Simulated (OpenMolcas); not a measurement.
# A workflow on CoH8O4F2 (cis-CoF2(H2O)4), part 2 of 2

OpenMolcas 26.06. The steps go on from the part before.

### 4 A single-point energy at SC-NEVPT2(13,8)/ANO-R1 (sfX2C, RICD fitting, pt2 variant SC-NEVPT2) (run 10)

step10.inp

```
>>> EXPORT MOLCAS_PRINT=2
&GATEWAY
COORD
15
bohr
Co     0.10744983     0.00211649     0.10542782
F     -0.18264203     0.10521995     3.49610671
O      0.17279656    -0.27338668    -3.78020814
H     -0.25556656    -2.00344984    -4.14450954
H      1.97466931    -0.11510322    -4.03146613
F      3.49707047    -0.06032006    -0.22230738
O     -3.77879085     0.22485851     0.21712953
H     -4.17346015     1.94295971    -0.23311661
H     -4.00805242     0.08987537     2.02399117
O      0.52335965     4.43112430     0.59700228
H      2.25113625     4.41441912     0.02628609
H      0.62980792     4.19235741     2.40242772
O      0.66412535    -4.41392780     0.57504366
H      0.11083244    -4.38709368     2.30790362
H      2.46728312    -4.14964960     0.66030810
BASIS=ANO-R1
GROUP=NoSym
RICD
&SEWARD
&RASSCF
FILEORB=$CurrDir/step2.RasOrb
SPIN=2
NACTEL=13 0 0
INACTIVE=36
RAS2=8
ORBLISTING=Nothing
ORBAPPEAR=Compact
&CASPT2
SC-NEVPT2
```

Run with:

```bash
$ export MOLCAS_MEM=1860
$ pymolcas step10.inp > step10.log
```

Log, cut to the lines that bear on the results:

```text
--- Start Module: gateway ---
[...]
--- Stop Module: gateway /rc=_RC_ALL_IS_WELL_ ---
[...]
      Basis functions          155
[...]
--- Start Module: rasscf ---
[...]
      Number of active orbitals                  8
[...]
      Spin quantum number                      0.5
[...]
      Active orbitals                            8
[...]
      Number of CSFs                           168
[...]
      Number of root(s) required                 1
[...]
      Convergence after 13 iterations
[...]
      printout of CI-coefficients larger than  0.05 for root  1
      energy=   -1895.537933
      conf/sym  11111111     Coeff  Weight
             1  222222u0  -0.98463 0.96951
            15  222220u2  -0.08962 0.00803
            23  222u2d2u  -0.09974 0.00995
            86  222022u2  -0.08568 0.00734
      Natural orbitals and occupation numbers for root  1
      sym 1:   1.996036   1.998078   1.998029   1.973654   1.999697   1.972059   1.012159   0.050288
      ************************************************************************************************************************
      *                                                    Final results                                                     *
[...]
::    RASSCF root number  1 Total energy:  -1895.53793281
[...]
      Total electronic charge=   85.000000
      Total            charge=   -0.000000
[...]
      Dipole Moment (debye):
      Origin of the operator (angstrom)=    0.0927    0.0014    0.0914
                   X= -2.6400E+00               Y= -3.9167E-02               Z= -2.6004E+00           Total=  3.7059E+00
      Quadrupole Moment (debye*angstrom):
[...]
--- Stop Module: rasscf /rc=_RC_ALL_IS_WELL_ ---
[...]
--- Start Module: caspt2 ---
[...]
      E2 (Variational):          -1.5440965434
[...]
      E2 (Variational):          -1.5316475386
      Total energy:           -1897.0695803440
[...]
      Reference weight:           0.74615
[...]
::    SC-NEVPT2 Root  1     Total energy:  -1897.06958034
[...]
--- Stop Module: caspt2 /rc=_RC_ALL_IS_WELL_ ---
[...]
```

It took 47 s on 1 thread of Arm Neoverse V1, shared host; peak memory 0.24 GiB.

### 5 All runs side by side

```
run                                                                                                                     level  integral approximation       task     partner   energy (Eh)  dipole moment (D) of the reference  wall time
  1                                                                                                       ROHF/ANO-R0 (sfX2C)                    none     energy        base  -1893.727745                                2.14       13 s
  2                                                             CASSCF(13,8)/ANO-R1 (sfX2C, RICD fitting, 10 states averaged)                    RICD    excited        base  -1895.535301                                3.68    2.5 min
  3                                           CASSCF(13,8)/ANO-R1 (sfX2C, RICD fitting, multiplet size 2, 10 states averaged)                    RICD  magnetism        base  -1895.535301                                   –       38 s
  4  CASPT2[IPEA 0](13,8)/ANO-R1 (sfX2C, RICD fitting, ipea shift 0 Eh, multiplet size 2, pt2 variant MS, 10 states averaged)                    RICD  magnetism        base  -1897.129010                                   –    4.8 min
  5                                PC-NEVPT2(13,8)/ANO-R1 (sfX2C, RICD fitting, pt2 variant QD-PC-NEVPT2, 10 states averaged)                    RICD    excited        base  -1897.084319                                3.68    2.7 min
  6                                                      MC-PDFT[tPBE](13,8)/ANO-R1 (sfX2C, RICD fitting, 10 states averaged)                    RICD    excited        base  -1898.485374                                3.68       91 s
  7                                        CASPT2[IPEA 0](13,8)/ANO-R1 (sfX2C, RICD fitting, ipea shift 0 Eh, pt2 variant SS)                    RICD     energy  other spin  -1897.215893                                3.66       69 s
  8                                                       SC-NEVPT2(13,8)/ANO-R1 (sfX2C, RICD fitting, pt2 variant SC-NEVPT2)                    RICD     energy  other spin  -1897.145802                                3.66       54 s
  9                                        CASPT2[IPEA 0](13,8)/ANO-R1 (sfX2C, RICD fitting, ipea shift 0 Eh, pt2 variant SS)                    RICD     energy        base  -1897.126221                                3.71       61 s
 10                                                       SC-NEVPT2(13,8)/ANO-R1 (sfX2C, RICD fitting, pt2 variant SC-NEVPT2)                    RICD     energy        base  -1897.069580                                3.71       47 s
```

### 6 What came out

This closing draws on all 2 parts.

```
                                                      quantity           value
                  run 10, SC-NEVPT2(13,8)/ANO-R1: total energy  -1897.06958 Eh
run 10, SC-NEVPT2(13,8)/ANO-R1: dipole moment (CASSCF density)          3.71 D
```

In words: In run 1 the basis is minimal, so the values are rough. All runs together took 16 min, the longest 4.8 min.
